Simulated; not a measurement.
**AlO: convergence with k mesh**

Input of the first run (k mesh 3 × 3 × 3); the others differ in this setting and in those tied to it:

File input.yaml:

```yaml
crystal:
  lattice:
    - [2.76919, 0.0, 0.0]
    - [0.0, 2.76919, 0.0]
    - [0.0, 0.0, 2.76919]
  atoms:
    - { symbol: Al, position: [0.487727, 0.493384, 0.495882] }
    - { symbol: O, position: [0.00031, 0.002871, -0.017363] }
hamiltonian:
  xc: pbe
  pseudopotentials: { kind: paw }
kpoints:
  mp_grid: { grid: [3, 3, 3] }
scf:
  occupations: { method: fermi_dirac, width: 0.05 }
output:
  forces: true
  stress: true
  eigenvalues: true
```

Potentials or basis: built-in PAW.

The run is started by

```bash
$ dft run input.yaml --threads 2 --pin off --max-ram 5632MiB --backend cpu --events-out ev --progress --plain --runs-dir out
```

The cell isn't the ideal one: atoms moved at random, drawn with an rms of 0.05 Å.

The cell was built by a generator and needn't be a form met in nature.

Hardware: 2 threads of Arm Neoverse V1, with other jobs on the host.

| k mesh | energy less the tightest run, at zero smearing (meV/atom) | pressure (GPa) | largest force (eV/Å) | SCF cycles | CPU time (s) | peak memory (GiB) |
| --- | --- | --- | --- | --- | --- | --- |
| 3 × 3 × 3 | 161.21 | 4.83 | 0.337 | 6 | 0.59 | 0.23 |
| 4 × 4 × 4 | 24.20 | 2.06 | 0.304 | 6 | 0.87 | 0.24 |
| 5 × 5 × 5 | -48.02 | -0.81 | 0.308 | 6 | 1.3 | 0.26 |
| 6 × 6 × 6 | 9.22 | 0.19 | 0.330 | 6 | 2 | 0.27 |
| 7 × 7 × 7 | 14.31 | 0.59 | 0.323 | 6 | 2.9 | 0.3 |
| 9 × 9 × 9 | -3.32 | -0.17 | 0.325 | 6 | 5.8 | 0.36 |
| 11 × 11 × 11 | 1.19 | 0.04 | 0.322 | 6 | 11 | 0.44 |
| 13 × 13 × 13 | -0.29 | 0.08 | 0.327 | 6 | 17 | 0.56 |
| 16 × 16 × 16 | 0.00 | -0.01 | 0.328 | 6 | 32 | 0.82 |

Against the tightest run, the energy stays within 1 meV/atom from 13 × 13 × 13 on; the pressure stays within 0.1 GPa from 11 × 11 × 11 on; the largest force stays within 0.005 eV/Å from 13 × 13 × 13 on. Meshes of other sizes hit other points, so gaps and Fermi surfaces needn't settle smoothly. The tightest run that finished is the yardstick and may itself not be fully converged.

Caveat, for the tightest run too: the pressure holds a Pulay correction of +0.6 GPa for the finite cutoff; an odd number of electrons without spin polarisation forces a metal; a magnetic or distorted state may lie lower.
